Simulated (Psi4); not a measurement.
**BeF2 (SMILES [F][Be][F]): a first try and a second**

Aim: energy and gradient of BeF2 at wB97M-D3(BJ)/STO-3G (DKH2, density fitting).

The results are computed with Psi4 1.11.

3 further runs of the same task are left out: 3 set aside as unsound or not needed.

**1. Starting point**

The species is BeF2 (3 atoms), meant as a singlet with charge 0. As SMILES, `[F][Be][F]`. The shape comes from GFN2-xTB, which is rough for such elements, and wasn't checked as a minimum.

Bond lengths: Be1–F2 1.369 Å, Be1–F3 1.369 Å. Angles: F2–Be1–F3 179.6°.

**2. The input as first written**

input.json

```json
{
 "schema_name": "qcschema_input",
 "schema_version": 1,
 "molecule": {
  "schema_name": "qcschema_molecule",
  "schema_version": 2,
  "symbols": ["Be", "F", "F"],
  "geometry": [-0.00540462, -0.00309915, -0.00041574, -0.02834589, -0.03688745, 2.58658153, 0.03375051, 0.03996771, -2.58616579],
  "molecular_charge": 0,
  "molecular_multiplicity": 1,
  "fix_symmetry": "c1"
 },
 "driver": "gradient",
 "model": {
  "method": "wb97m-d3bj",
  "basis": "STO-3G"
 },
 "keywords": {
  "scf_type": "df",
  "dft_radial_points": 12,
  "dft_spherical_points": 14,
  "maxiter": 60,
  "relativistic": "dkh",
  "dkh_order": 2
 }
}
```

On the command line:

```sh
$ psi4 --qcschema input.json -n 1 --memory 1600MB
```

stdout:

```text
[...]
  Running in c1 symmetry.
[...]
  Nuclear repulsion =   43.489081251038797
[...]
  Multiplicity = 1
[...]
  Nalpha       = 11
  Nbeta        = 11
[...]
    Number of basis functions: 15
[...]
   @DF-RKS iter   1:  -211.83909389765105   -9.84204e-01   1.78021e-02 DIIS/ADIIS
[...]
   @DF-RKS iter   9:  -211.91262986723393   -8.52651e-14   1.83512e-09 DIIS
[...]
    Orbital Energies [Eh]
    ---------------------
    Doubly Occupied:
       1A    -24.681947     2A    -24.681164     3A     -4.041678
       4A     -1.217839     5A     -1.210988     6A     -0.448112
       7A     -0.444622     8A     -0.401773     9A     -0.401772
      10A     -0.318951    11A     -0.318950
[...]
  @DF-RKS Final Energy:  -211.91262986723393
   => Energetics <=
    Nuclear Repulsion Energy =             43.4754490357197909
    One-Electron Energy =                -383.1610988305720298
    Two-Electron Energy =                 145.5999441636197389
    DFT Exchange-Correlation Energy =     -17.8259119831276180
    Empirical Dispersion Energy =          -0.0010122528738259
    VV10 Nonlocal Energy =                  0.0000000000000000
    Total Energy =                       -211.9126298672339317
[...]
 Multipole Moments:
 ------------------------------------------------------------------------------------
     Multipole            Electronic (a.u.)      Nuclear  (a.u.)        Total (a.u.)
 ------------------------------------------------------------------------------------
 L = 1.  Multiply by 2.5417464519 to convert [e a0] to [Debye]
 Dipole X            :          0.0079292           -0.0020331            0.0058961
 Dipole Y            :         -0.0006956            0.0001357           -0.0005599
 Dipole Z            :         -0.0000000            0.0000000           -0.0000000
 Magnitude           :                                                    0.0059226
[...]
```

The result, in JSON:

```text
{
 "driver": "gradient",
 "model": {
  "method": "wb97m-d3bj",
  "basis": "STO-3G"
 },
 "success": true,
 "return_result": [0.004190206768724297, -0.00038196666948062195, 0.0, 0.0018159988911553853, 0.21990809451329874, 0.0, -0.006006205659880955, -0.2195261278438181, 0.0],
 "properties": {
  "calcinfo_nbasis": 15,
  "calcinfo_nmo": 15,
  "calcinfo_nalpha": 11,
  "calcinfo_nbeta": 11,
  "calcinfo_natom": 3,
  "nuclear_repulsion_energy": 43.4890812510388,
  "return_energy": -211.91298664679772,
  "return_gradient": [0.004190206768724297, -0.00038196666948062195, 0.0, 0.0018159988911553853, 0.21990809451329874, 0.0, -0.006006205659880955, -0.2195261278438181, 0.0]
 }
}
```

Wall time 3.9 s (1 thread of Intel Xeon 6975P-C (Granite Rapids), shared host); peak memory 0.2 GiB.

**3. Reading the log**

It ran to the end. The result can't be trusted all the same.

The fault: the grid is far too coarse. Among its listed settings the sound run differs in this, and the input shows the rest: integration grid 75 radial × 302 angular in place of 12 radial × 14 angular.

**4. The mended input**

bef2.json

```json
{
 "schema_name": "qcschema_input",
 "schema_version": 1,
 "molecule": {
  "schema_name": "qcschema_molecule",
  "schema_version": 2,
  "symbols": ["Be", "F", "F"],
  "geometry": [-0.00540462, -0.00309915, -0.00041574, -0.02834589, -0.03688745, 2.58658153, 0.03375051, 0.03996771, -2.58616579],
  "molecular_charge": 0,
  "molecular_multiplicity": 1,
  "fix_symmetry": "c1"
 },
 "driver": "gradient",
 "model": {
  "method": "wb97m-d3bj",
  "basis": "STO-3G"
 },
 "keywords": {
  "scf_type": "df",
  "relativistic": "dkh",
  "dkh_order": 2
 }
}
```

On the command line:

```sh
$ psi4 --qcschema bef2.json -n 1 --memory 1600MB
```

stdout:

```text
[...]
  Running in c1 symmetry.
[...]
  Nuclear repulsion =   43.489081251038797
[...]
  Multiplicity = 1
[...]
  Nalpha       = 11
  Nbeta        = 11
[...]
    Number of basis functions: 15
[...]
   @DF-RKS iter   1:  -211.65750855413523   -1.01357e+00   1.74047e-02 DIIS/ADIIS
[...]
   @DF-RKS iter   9:  -211.72603893911398   -2.27374e-13   2.04088e-09 DIIS
[...]
    Orbital Energies [Eh]
    ---------------------
    Doubly Occupied:
       1A    -24.647197     2A    -24.646375     3A     -4.015843
       4A     -1.213521     5A     -1.206647     6A     -0.425486
       7A     -0.418419     8A     -0.417776     9A     -0.417773
      10A     -0.338440    11A     -0.338440
[...]
  @DF-RKS Final Energy:  -211.72603893911398
   => Energetics <=
    Nuclear Repulsion Energy =             43.4754490357197909
    One-Electron Energy =                -383.0701546206429953
    Two-Electron Energy =                 145.4969177240504052
    DFT Exchange-Correlation Energy =     -17.6272388253673533
    Empirical Dispersion Energy =          -0.0010122528738259
    VV10 Nonlocal Energy =                  0.0000000000000000
    Total Energy =                       -211.7260389391139768
[...]
 Multipole Moments:
 ------------------------------------------------------------------------------------
     Multipole            Electronic (a.u.)      Nuclear  (a.u.)        Total (a.u.)
 ------------------------------------------------------------------------------------
 L = 1.  Multiply by 2.5417464519 to convert [e a0] to [Debye]
 Dipole X            :          0.0061217           -0.0020331            0.0040886
 Dipole Y            :         -0.0006446            0.0001357           -0.0005088
 Dipole Z            :         -0.0000000            0.0000000           -0.0000000
 Magnitude           :                                                    0.0041202
[...]
```

The result, in JSON:

```text
{
 "driver": "gradient",
 "model": {
  "method": "wb97m-d3bj",
  "basis": "STO-3G"
 },
 "success": true,
 "return_result": [0.0003043684360692577, -0.00034492140517841744, 0.0, 0.00010623069537585137, 0.014721881842482378, 0.0, -0.0004105991314451935, -0.014376960437303958, 0.0],
 "properties": {
  "calcinfo_nbasis": 15,
  "calcinfo_nmo": 15,
  "calcinfo_nalpha": 11,
  "calcinfo_nbeta": 11,
  "calcinfo_natom": 3,
  "nuclear_repulsion_energy": 43.4890812510388,
  "return_energy": -211.72606281368525,
  "return_gradient": [0.0003043684360692577, -0.00034492140517841744, 0.0, 0.00010623069537585137, 0.014721881842482378, 0.0, -0.0004105991314451935, -0.014376960437303958, 0.0]
 }
}
```

Wall time 9.9 s (1 thread of Intel Xeon 6975P-C (Granite Rapids), shared host); peak memory 0.27 GiB.

**5. Results**

At wB97M-D3(BJ)/STO-3G (DKH2, density fitting):

```
                quantity          value
            total energy  -211.72606 Eh
           dipole moment         0.01 D
       dispersion energy   -2.66 kJ/mol
largest force on an atom     0.757 eV/Å
```

In words: The first attempt's energy was -5.086 eV off this one. The largest force is 0.76 eV/Å: the shape isn't a stationary point for this species at this level.
